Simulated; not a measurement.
# Au: structure types compared, part 2 of 4

Aim: relax 2 candidate structures of Au by the same steps and rank them by energy.

DFT PBE, scalar-relativistic, plane waves, PAW. Earlier steps stand in the parts before.

## 4. The relaxation (candidate A)


input.yaml reads:

```yaml
crystal:
  lattice:
    - [4.7921048303, 0.0, 0.0]
    - [-2.3960524152, 4.1500845207, 0.0]
    - [0.0, 0.0, 2.767471208]
  atoms:
    - { symbol: Au, position: [0.3333333333, 0.6666666667, 0.5] }
    - { symbol: Au, position: [0.0, 0.0, 0.0] }
    - { symbol: Au, position: [0.6666666667, 0.3333333333, 0.5] }
basis:
  ecutwfc: 420
kpoints:
  mp_grid: { grid: [12, 12, 16] }
hamiltonian:
  xc: pbe
scf:
  occupations: { method: gaussian, width: 0.1 }
output:
  forces: true
  stress: true
  eigenvalues: true
relax:
  adjacent_minimum: "off"
  f_tol: 0.01
  max_steps: 80
  cell: { stress_tol: 0.05 }
```

The program printed:

```text
Warning: RAYON_NUM_THREADS=1 ignored (pool sized by the plan → 1); use --threads N
Engine: dft, x86_64-unknown-linux-gnu
Pseudopotentials: kind: paw
Pseudopotential: Au, paw, valence charge 19, recommended cutoff 420 eV (normal), Au.paw
Functional definition: PBE
  parameter kappa = 0.804
  parameter beta = 0.06672455060314922
  exchange = pbe_x(kappa = kappa, mu = beta*pi^2/3)
  correlation = pbe_c(beta = beta)
Crystal: 3 atoms, lattice volume = 55.038 Å³
Basis set: ecut = 420 eV, 1077 PW (Γ), exchange–correlation on 72×72×40 points (8 copies of the dense FFT grid, shifted against one another)
Bands: 35, of which v1, the nominal top of the filled ones, is band 29 counted from 1 (28 counted from 0)
Symmetry: 24 space group operations
Space group: P6/mmm (ITA 191), of the structure as read, at distance tolerance 3.8e-5 Å
k-points: 171 of 2304
Non-local potential: Au, projectors of the file, l = 0: 3, l = 1: 2, l = 2: 2, l = 3: 1
PAW form: soft (Blöchl's): semilocal exchange-correlation on the pseudo side does not see the compensation charge
PAW one-centre angular grid: Au, 590 points (default); XC on 64 Gauss nodes
Initial density: superposition of atomic densities (neutral atoms: chi_scale 0, normalization atom), corrected by the library's trained network
Initial wavefunctions: pseudopotential atomic-orbital guess
Functional: x = pbe(κ = 0.804, μ = 0.2195149727645171), c = pbe(β = 0.06672455060314922)
SCF iter   1: F=—  HF=-39447.784777 eV  |F-HF|=—  |Δ(HF+E_count)|=         —  Δρ=2.16e-3  dr2=1.63e-3  ethr=1.77e-3  ⟨swp⟩=5.6  Hψ=20830  notcnv=0  defer=39
preconditioner: auto → Kerker (q_TF=auto, 2.744 Å⁻¹)  [metal: Δε(μ)=0.039 eV  Ē_g=10.564 eV  σ=0.100 eV  W_gap=0.21  n_scr=26 (ndim 8)  ℏωp=28.8 eV  f_vac=0.000  D(μ)=0.74/eV (n_scr^D=6)]
SCF iter   2: F=—  HF=-39447.787044 eV  |F-HF|=—  |Δ(HF+E_count)|=   2.27e-3  Δρ=1.27e-3  dr2=5.30e-4  ethr=2.85e-6  ⟨swp⟩=2.0  Hψ=10151  notcnv=0  defer=42
SCF iter   3: F=—  HF=-39447.787305 eV  |F-HF|=—  |Δ(HF+E_count)|=   2.61e-4  Δρ=2.28e-4  dr2=3.46e-5  ethr=9.30e-7  ⟨swp⟩=2.1  Hψ=8307  notcnv=0  defer=42
SCF iter   4: F=—  HF=-39447.787313 eV  |F-HF|=—  |Δ(HF+E_count)|=   8.09e-6  Δρ=7.58e-5  dr2=2.71e-6  ethr=6.07e-8  ⟨swp⟩=2.1  Hψ=8287  notcnv=0  defer=42
SCF iter   5: F=—  HF=-39447.787313 eV  |F-HF|=—  |Δ(HF+E_count)|=   1.79e-7  Δρ=1.86e-5  dr2=3.55e-7  ethr=4.76e-9  ⟨swp⟩=2.3  Hψ=8643  notcnv=0  defer=42
SCF iter   6: F=-39447.787313 eV  HF=-39447.787313 eV  |F-HF|=8.18e-9  |Δ(HF+E_count)|=   5.49e-8  Δρ=6.03e-6  dr2=2.28e-8  ethr=1.75e-10  ⟨swp⟩=7.5  Hψ=23343  notcnv=0
SCF 1 converged in 6 iterations: F = -39447.787313 eV  dr2 = 2.28e-8
relax step   1: F+E_penalty+E_count = -39447.78731301 eV  Δ(F+E_penalty+E_count) = +0.000e0 eV  max|allowed force component| = 8.327e-17 eV/Å  Δτ_max = 0.0000 Å  P = +0.262 GPa  Ω = 55.038 Å³  (6 SCF iters, dr2 threshold 1.00e-7 eV, accepted)
Crystal: 3 atoms, lattice volume = 55.020 Å³
Basis set: ecut = 420 eV, 1095 PW (Γ), exchange–correlation on 72×72×40 points (8 copies of the dense FFT grid, shifted against one another)
Initial density: handed on by an earlier stage of this run
Initial wavefunctions: those handed on with the density
iter 1 solved again at ethr=1.15e-6 eV; its pass at ethr=3.10e-3 eV (dr2=6.54e-4 eV) is discarded
SCF iter   1: F=—  HF=-39447.798580 eV  |F-HF|=—  |Δ(HF+E_count)|=         —  Δρ=1.91e-3  dr2=5.75e-4  ethr=1.15e-6  ⟨swp⟩=1.7  Hψ=32859  notcnv=0
preconditioner: auto → Kerker (q_TF=auto, 2.744 Å⁻¹)  [metal: Δε(μ)=0.037 eV  Ē_g=10.552 eV  σ=0.100 eV  W_gap=0.20  n_scr=26 (ndim 8)  ℏωp=28.8 eV  f_vac=0.000  D(μ)=0.80/eV (n_scr^D=6)]
SCF iter   2: F=—  HF=-39447.798633 eV  |F-HF|=—  |Δ(HF+E_count)|=   5.35e-5  Δρ=1.10e-3  dr2=2.02e-4  ethr=1.01e-6  ⟨swp⟩=1.0  Hψ=5985  notcnv=0
SCF iter   3: F=—  HF=-39447.798681 eV  |F-HF|=—  |Δ(HF+E_count)|=   4.77e-5  Δρ=8.85e-5  dr2=4.07e-6  ethr=3.55e-7  ⟨swp⟩=2.3  Hψ=8576  notcnv=0
SCF iter   4: F=—  HF=-39447.798682 eV  |F-HF|=—  |Δ(HF+E_count)|=   6.97e-7  Δρ=3.20e-5  dr2=7.65e-7  ethr=7.14e-9  ⟨swp⟩=2.6  Hψ=9208  notcnv=0
SCF iter   5: F=-39447.798682 eV  HF=-39447.798682 eV  |F-HF|=1.67e-8  |Δ(HF+E_count)|=   1.23e-7  Δρ=8.48e-6  dr2=4.91e-8  ethr=5.26e-10  ⟨swp⟩=4.7  Hψ=21156  notcnv=0
SCF 2 converged in 5 iterations: F = -39447.798682 eV  dr2 = 4.91e-8
relax step   2: F+E_penalty+E_count = -39447.79868156 eV  Δ(F+E_penalty+E_count) = -1.137e-2 eV  max|allowed force component| = 6.476e-17 eV/Å  Δτ_max = 0.0000 Å  P = +0.053 GPa  Ω = 55.020 Å³  energy of the carried Pulay correction = -2.413e-5 eV  (5 SCF iters, dr2 threshold 3.00e-7 eV, accepted)
Crystal: 3 atoms, lattice volume = 55.106 Å³
iter 1 solved again at ethr=8.78e-8 eV; its pass at ethr=3.10e-3 eV (dr2=5.00e-5 eV) is discarded
SCF iter   1: F=—  HF=-39447.800427 eV  |F-HF|=—  |Δ(HF+E_count)|=         —  Δρ=5.30e-4  dr2=5.52e-5  ethr=8.78e-8  ⟨swp⟩=2.4  Hψ=31295  notcnv=0
preconditioner: auto → Kerker (q_TF=auto, 2.744 Å⁻¹)  [metal: Δε(μ)=0.035 eV  Ē_g=10.549 eV  σ=0.100 eV  W_gap=0.19  n_scr=26 (ndim 8)  ℏωp=28.7 eV  f_vac=0.000  D(μ)=0.78/eV (n_scr^D=6)]
SCF iter   2: F=—  HF=-39447.800433 eV  |F-HF|=—  |Δ(HF+E_count)|=   6.11e-6  Δρ=3.04e-4  dr2=1.90e-5  ethr=8.78e-8  ⟨swp⟩=1.0  Hψ=5985  notcnv=0
SCF iter   3: F=—  HF=-39447.800434 eV  |F-HF|=—  |Δ(HF+E_count)|=   3.63e-7  Δρ=2.77e-5  dr2=4.34e-7  ethr=3.33e-8  ⟨swp⟩=2.6  Hψ=9558  notcnv=0
SCF iter   4: F=-39447.800434 eV  HF=-39447.800434 eV  |F-HF|=3.17e-8  |Δ(HF+E_count)|=   4.65e-8  Δρ=9.72e-6  dr2=7.54e-8  ethr=5.26e-10  ⟨swp⟩=5.1  Hψ=21609  notcnv=0
SCF 3 converged in 4 iterations: F = -39447.800434 eV  dr2 = 7.54e-8
relax step   3: F+E_penalty+E_count = -39447.80043372 eV  Δ(F+E_penalty+E_count) = -1.752e-3 eV  max|allowed force component| = 4.626e-17 eV/Å  Δτ_max = 0.0000 Å  P = -0.152 GPa  Ω = 55.106 Å³  energy of the carried Pulay correction = -4.545e-5 eV  (4 SCF iters, dr2 threshold 3.00e-7 eV, accepted)
Crystal: 3 atoms, lattice volume = 54.984 Å³
iter 1 solved again at ethr=5.36e-8 eV; its pass at ethr=3.10e-3 eV (dr2=3.05e-5 eV) is discarded
SCF iter   1: F=—  HF=-39447.800511 eV  |F-HF|=—  |Δ(HF+E_count)|=         —  Δρ=1.88e-4  dr2=1.64e-5  ethr=5.36e-8  ⟨swp⟩=2.6  Hψ=26258  notcnv=0
preconditioner: auto → Kerker (q_TF=auto, 2.745 Å⁻¹)  [metal: Δε(μ)=0.034 eV  Ē_g=10.567 eV  σ=0.100 eV  W_gap=0.19  n_scr=26 (ndim 8)  ℏωp=28.8 eV  f_vac=0.000  D(μ)=0.77/eV (n_scr^D=6)]
SCF iter   2: F=—  HF=-39447.800516 eV  |F-HF|=—  |Δ(HF+E_count)|=   4.75e-6  Δρ=1.01e-4  dr2=4.12e-6  ethr=2.88e-8  ⟨swp⟩=2.1  Hψ=8547  notcnv=0
SCF iter   3: F=-39447.800515 eV  HF=-39447.800515 eV  |F-HF|=8.79e-9  |Δ(HF+E_count)|=   7.60e-7  Δρ=2.20e-5  dr2=2.14e-7  ethr=4.31e-10  ⟨swp⟩=3.3  Hψ=23639  notcnv=0
SCF 4 converged in 3 iterations: F = -39447.800515 eV  dr2 = 2.14e-7
relax step   4: F+E_penalty+E_count = -39447.80051539 eV  Δ(F+E_penalty+E_count) = -8.167e-5 eV  max|allowed force component| = 9.252e-17 eV/Å  Δτ_max = 0.0000 Å  P = +0.143 GPa  Ω = 54.984 Å³  energy of the carried Pulay correction = -3.064e-6 eV  (3 SCF iters, dr2 threshold 2.46e-7 eV, accepted)
Crystal: 3 atoms, lattice volume = 55.043 Å³
iter 1 solved again at ethr=3.05e-9 eV; its pass at ethr=3.10e-3 eV (dr2=1.74e-6 eV) is discarded
SCF iter   1: F=—  HF=-39447.800518 eV  |F-HF|=—  |Δ(HF+E_count)|=         —  Δρ=6.97e-5  dr2=2.69e-6  ethr=3.05e-9  ⟨swp⟩=3.2  Hψ=27672  notcnv=0
preconditioner: auto → Kerker (q_TF=auto, 2.744 Å⁻¹)  [metal: Δε(μ)=0.034 eV  Ē_g=10.559 eV  σ=0.100 eV  W_gap=0.19  n_scr=26 (ndim 8)  ℏωp=28.8 eV  f_vac=0.000  D(μ)=0.78/eV (n_scr^D=6)]
SCF iter   2: F=—  HF=-39447.800526 eV  |F-HF|=—  |Δ(HF+E_count)|=   7.30e-6  Δρ=3.30e-5  dr2=5.39e-7  ethr=3.05e-9  ⟨swp⟩=2.6  Hψ=9154  notcnv=0
SCF iter   3: F=-39447.800525 eV  HF=-39447.800525 eV  |F-HF|=9.09e-10  |Δ(HF+E_count)|=   1.52e-7  Δρ=7.80e-6  dr2=2.13e-8  ethr=1.67e-10  ⟨swp⟩=2.9  Hψ=21517  notcnv=0
SCF 5 converged in 3 iterations: F = -39447.800525 eV  dr2 = 2.13e-8
relax step   5: F+E_penalty+E_count = -39447.80052542 eV  Δ(F+E_penalty+E_count) = -1.003e-5 eV  max|allowed force component| = 7.401e-17 eV/Å  Δτ_max = 0.0000 Å  P = +0.001 GPa  Ω = 55.043 Å³  energy of the carried Pulay correction = -2.322e-5 eV  (3 SCF iters, dr2 threshold 9.50e-8 eV, accepted)
Basis set: ecut = 420 eV, 1095 PW (Γ), exchange–correlation on 64×64×40 points (8 copies of the dense FFT grid, shifted against one another)
Initial wavefunctions: pseudopotential atomic-orbital guess (no wavefunctions were taken with the density)
iter 1 solved again at ethr=4.29e-9 eV; its pass at ethr=3.10e-3 eV (dr2=2.45e-6 eV) is discarded
SCF iter   1: F=—  HF=-39447.800499 eV  |F-HF|=—  |Δ(HF+E_count)|=         —  Δρ=1.10e-4  dr2=2.86e-7  ethr=4.29e-9  ⟨swp⟩=4.7  Hψ=41090  notcnv=0
preconditioner: auto → Kerker (q_TF=auto, 2.744 Å⁻¹)  [metal: Δε(μ)=0.034 eV  Ē_g=10.558 eV  σ=0.100 eV  W_gap=0.19  n_scr=26 (ndim 8)  ℏωp=28.8 eV  f_vac=0.000  D(μ)=0.78/eV (n_scr^D=6)]
SCF iter   2: F=—  HF=-39447.800528 eV  |F-HF|=—  |Δ(HF+E_count)|=   2.91e-5  Δρ=5.64e-5  dr2=7.82e-8  ethr=5.02e-10  ⟨swp⟩=1.0  Hψ=5986  notcnv=0
SCF iter   3: F=—  HF=-39447.800534 eV  |F-HF|=—  |Δ(HF+E_count)|=   5.80e-6  Δρ=1.47e-6  dr2=8.28e-10  ethr=1.37e-10  ⟨swp⟩=3.0  Hψ=11340  notcnv=0
SCF iter   4: F=—  HF=-39447.800534 eV  |F-HF|=—  |Δ(HF+E_count)|=  3.49e-10  Δρ=3.57e-7  dr2=6.87e-11  ethr=1.45e-12  ⟨swp⟩=2.4  Hψ=8660  notcnv=0
SCF iter   5: F=-39447.800534 eV  HF=-39447.800534 eV  |F-HF|=0.00e0  |Δ(HF+E_count)|=  7.28e-12  Δρ=1.24e-7  dr2=1.34e-11  ethr=1.00e-12  ⟨swp⟩=5.4  Hψ=24925  notcnv=0
SCF 6 converged in 5 iterations: F = -39447.800534 eV  dr2 = 1.34e-11
relax step   6: F+E_penalty+E_count = -39447.80053394 eV  Δ(F+E_penalty+E_count) = -8.522e-6 eV  max|allowed force component| = 7.401e-17 eV/Å  Δτ_max = 0.0000 Å  P = -0.000 GPa  Ω = 55.043 Å³  stress off target by 3.34e-3 GPa  SCF on the basis re-selected at this cell (its energy is not comparable with the rows above)  (5 SCF iters)
basis re-selected at this cell: Δ(F+E_penalty+E_count) = -8.522e-6 eV, ΔP = -0.001 GPa vs the last step (what re-selecting the basis moved, of the pressure what is left beyond the Pulay correction that the steps carried, after the strain that the cell walked since its last selection, with what the two solves' SCF thresholds leave and, on support functions, any second-order correction that the steps lacked; it is no measure of the basis error at this ecutwfc). The dense FFT grid was sized anew with the basis: this SCF ran on 32×32×20 points, the steps before it on 36×36×20, so part of this shift can come from that change (see relax.cell in the input reference). This SCF's stress stands 3.34e-3 GPa from its target on what of the cell is left free (relax.cell.stress_tol is 5.00e-2 GPa) and its largest allowed force component is 7.40e-17 eV/Å (relax.f_tol is 1.00e-2 eV/Å): within both
SCF converged after 5 iterations
Free energy (F): -39447.800534 eV
Harris-Foulkes:  -39447.800534 eV  (|F-HF|=0.00e0)
Internal energy: -39447.796655 eV  (E = F + TS)
E sigma→0 (E₀):  -39447.798595 eV
Entropy (-TS):   -0.003878 eV (-1.293 meV/atom)
Fermi energy:    18.681915 eV
--- Per-component energies (eV) ---
  E_band       = -716.041784
  E_kinetic    = 1812.505863
  E_local      = -5466.448550  (includes V_loc(G=0)·N_el)
  E_nonlocal   = 223.075660
  E_hartree    = 2311.970794
  E_xc         = -682.801218
  E_vxc        = -823.997628  (∫ρ·V_xc dr)
  E_paw        = -29120.377528  (= ΣΔE_a)
  E_vpaw       = -1085.122974  (= ΣTr[D̂ρ^β])
  E_aug_tail   = 0.004260  (compensation charges beyond the density's cutoff)
  E_ewald      = -8525.725937
  E_smearing   = -0.003878  (= −TS)
  E_closure    = 0.000000  (closes the sum)
  Σ components = -39447.800534   (vs F -39447.800534, Δ=0.00e0)
--- Forces (eV/Å), atoms counted from 1 ---
  atom   1  Au     0.00000000     0.00000000     0.00000000
  atom   2  Au    -0.00000000     0.00000000     0.00000000
  atom   3  Au    -0.00000000     0.00000000    -0.00000000
  max |Σ_I F_I| component: 1.39e-17 eV/Å
--- Stress (GPa, compression-positive) ---
        0.001059       0.000000       0.000000
        0.000000       0.001059       0.000000
        0.000000       0.000000      -0.003341
  P = ⅓ Tr σ = -0.0004 GPa (-0.004 kbar)
--- Band table (eV; the first three rows and the last of 171) ---
  k-point 0: bands = ["-86.5446", "-86.5313", "-86.4905", "-38.0738", "-38.0738", "-37.9658", "-37.9658", "-37.9240", "-37.8925", "-37.8899", "-37.8899", "-37.8850", "9.5580", "12.2987", "13.3937", "13.8322", "14.0148", "14.0148", "14.1500", "14.1500", "14.7045", "14.7045", "15.4543", "15.4543", "15.4894", "15.4894", "16.8816", "16.8816", "21.3100", "22.1210", "23.7140", "23.7140", "23.7219", "23.7219", "30.2799"]
  k-point 1: bands = ["-86.5443", "-86.5311", "-86.4903", "-38.0732", "-38.0732", "-37.9646", "-37.9646", "-37.9296", "-37.8987", "-37.8907", "-37.8901", "-37.8901", "9.6520", "12.3913", "13.5167", "13.9147", "13.9702", "13.9702", "14.0952", "14.0952", "14.6536", "14.6536", "15.4827", "15.4827", "15.5163", "15.5163", "16.8394", "16.8394", "21.3145", "22.1513", "23.8056", "23.8056", "23.8306", "23.8306", "29.7217"]
  k-point 2: bands = ["-86.5437", "-86.5305", "-86.4896", "-38.0717", "-38.0717", "-37.9611", "-37.9611", "-37.9456", "-37.9166", "-37.9072", "-37.8908", "-37.8908", "9.9262", "12.6555", "13.8216", "13.8216", "13.8778", "13.9444", "13.9444", "14.1644", "14.5768", "14.5768", "15.4521", "15.4521", "15.6512", "15.6512", "16.7365", "16.7365", "21.3332", "22.2447", "24.0406", "24.0406", "24.1611", "24.1611", "28.4402"]
  k-point 170: bands = ["-86.5320", "-86.5320", "-86.4847", "-38.1010", "-38.0545", "-38.0545", "-38.0328", "-37.9901", "-37.9901", "-37.9064", "-37.9059", "-37.9059", "12.2756", "13.0827", "13.0827", "13.3717", "13.7011", "13.7011", "14.2582", "14.2582", "15.0643", "15.0643", "15.2984", "16.7174", "16.8598", "17.2251", "17.2251", "19.3626", "21.4026", "21.4026", "21.8272", "21.8272", "22.1705", "29.7240", "30.7267"]
--- Relaxed structure (5 steps of the walk, 5 accepted, 1 SCFs on fresh bases) ---
  F+E_penalty+E_count = -39447.80053394 eV   max|allowed force component| = 7.401e-17 eV/Å   (the final SCF, on the basis selected at the relaxed cell)
  cell:  # Å, volume = 55.0432 Å³
    - [4.752397814751852, 2.862836539760284e-11, 3.558574778797492e-33]
    - [-2.3761989074007186, 4.115697236450442, 4.6203345399484645e-34]
    - [1.494617970101868e-33, 1.868272462627335e-33, 2.81415173992498]
  atoms:
    - { symbol: Au, position: [0.3333333333333333, 0.6666666666666667, 0.5] }
    - { symbol: Au, position: [-3.4987035582796544e-35, 1.9336252217940075e-35, -2.355968623526495e-36] }
    - { symbol: Au, position: [0.6666666666666666, 0.33333333333333337, 0.5] }
```

Run time: 79 s. Hardware: 1 thread of an x86-64 CPU, shared host; peak memory 0.61 GiB.

Step by step:

| step | energy from step 1 (eV/cell) | largest force component (eV/Å) | pressure (GPa) | volume (Å³) |
| --- | --- | --- | --- | --- |
| 1 | 0.0000 | 0.0000 | 0.26 | 55.04 |
| 2 | -0.0114 | 0.0000 | 0.05 | 55.02 |
| 3 | -0.0131 | 0.0000 | -0.15 | 55.11 |
| 4 | -0.0132 | 0.0000 | 0.14 | 54.98 |
| 5 | -0.0132 | 0.0000 | 0.00 | 55.04 |
| 6 | -0.0132 | 0.0000 | 0.00 | 55.04 |

Step 1 is the start. Step 6 repeats the geometry before it on a plane-wave basis chosen anew for that cell, so its energy need not be comparable with the rows above.

|  | before | after | change |
| --- | --- | --- | --- |
| a (Å) | 4.792 | 4.752 | -0.8 % |
| b (Å) | 4.792 | 4.752 | -0.8 % |
| c (Å) | 2.767 | 2.814 | +1.7 % |
| volume (Å³/atom) | 18.35 | 18.35 | 0.0 % |
| shortest distance (Å) | 2.767 | 2.744 | -0.8 % |
| space group (0.01 Å) | P6/mmm | P6/mmm | same |

Forces and stress were held to the start's 24 operations: a distortion of lower symmetry was not tested.

## 5. Candidate B: C type (P6_3mc, No. 186)

The structure is hexagonal, space group P6_3mc (No. 186). Conventional cell: a = 3.215 Å, b = 3.215 Å, c = 8.837 Å, α = 90.00°, β = 90.00°, γ = 120.00°. Around Au (site symmetry 3m) lie 3 Au at 1.86 Å.

```cif
data_structure
_symmetry_space_group_name_H-M 'P6_3mc'
_symmetry_Int_Tables_number 186
_cell_length_a 3.2146
_cell_length_b 3.2146
_cell_length_c 8.8369
_cell_angle_alpha 90.000
_cell_angle_beta 90.000
_cell_angle_gamma 120.000
_cell_volume 79.08
loop_
_atom_site_label
_atom_site_type_symbol
_atom_site_symmetry_multiplicity
_atom_site_Wyckoff_symbol
_atom_site_fract_x
_atom_site_fract_y
_atom_site_fract_z
_atom_site_occupancy
Au1 Au 2 a 0.00000 0.00000 0.00000 1
Au2 Au 2 b 0.33333 0.66667 0.00500 1
```

## 6. Quick check of gap, pressure and forces (candidate B)

input.yaml reads:

```yaml
crystal:
  lattice:
    - [3.214586504, 0.0, 0.0]
    - [-1.607293252, 2.7839135751, 0.0]
    - [0.0, 0.0, 8.836863512]
  atoms:
    - { symbol: Au, position: [0.0, 0.0, 0.0] }
    - { symbol: Au, position: [0.0, 0.0, 0.5] }
    - { symbol: Au, position: [0.3333333333, 0.6666666667, 0.005] }
    - { symbol: Au, position: [0.6666666667, 0.3333333333, 0.505] }
basis:
  ecutwfc: 420
kpoints:
  mp_grid: { grid: [6, 6, 2] }
hamiltonian:
  xc: pbe
scf:
  occupations: { method: gaussian, width: 0.1 }
  lower_state_search: "off"
output:
  forces: true
  stress: true
  eigenvalues: true
```

The program printed, cut to the lines that bear on the results:

```text
[...]
SCF converged after 7 iterations
Free energy (F): -52538.757339 eV
[...]
E sigma→0 (E₀):  -52538.751235 eV
Entropy (-TS):   -0.012208 eV (-3.052 meV/atom)
Fermi energy:    18.053107 eV
[...]
--- Forces (eV/Å), atoms counted from 1 ---
  atom   1  Au     0.00000000     0.00000000    -2.91742003
  atom   2  Au    -0.00000000    -0.00000000    -2.91742003
  atom   3  Au     0.00000000    -0.00000000     2.91734904
  atom   4  Au     0.00000000     0.00000000     2.91734904
[...]
--- Stress (GPa, compression-positive) ---
      519.915662      -0.000000      -0.000000
       -0.000000     519.915662       0.000000
       -0.000000       0.000000      -0.700518
  P = ⅓ Tr σ = 346.3769 GPa (3463.769 kbar)
--- Band table (eV; the first three rows and the last of 14) ---
[...]
```

Run time: 3.2 s. Hardware: 1 thread of an x86-64 CPU, shared host; peak memory 0.42 GiB.

Read-out: pressure 346.4 GPa, largest force 2.92 eV/Å, gap on this mesh none (metal). Stress or forces are large, so a loose relaxation on a coarse mesh comes first.

[end of part 2 of 4]
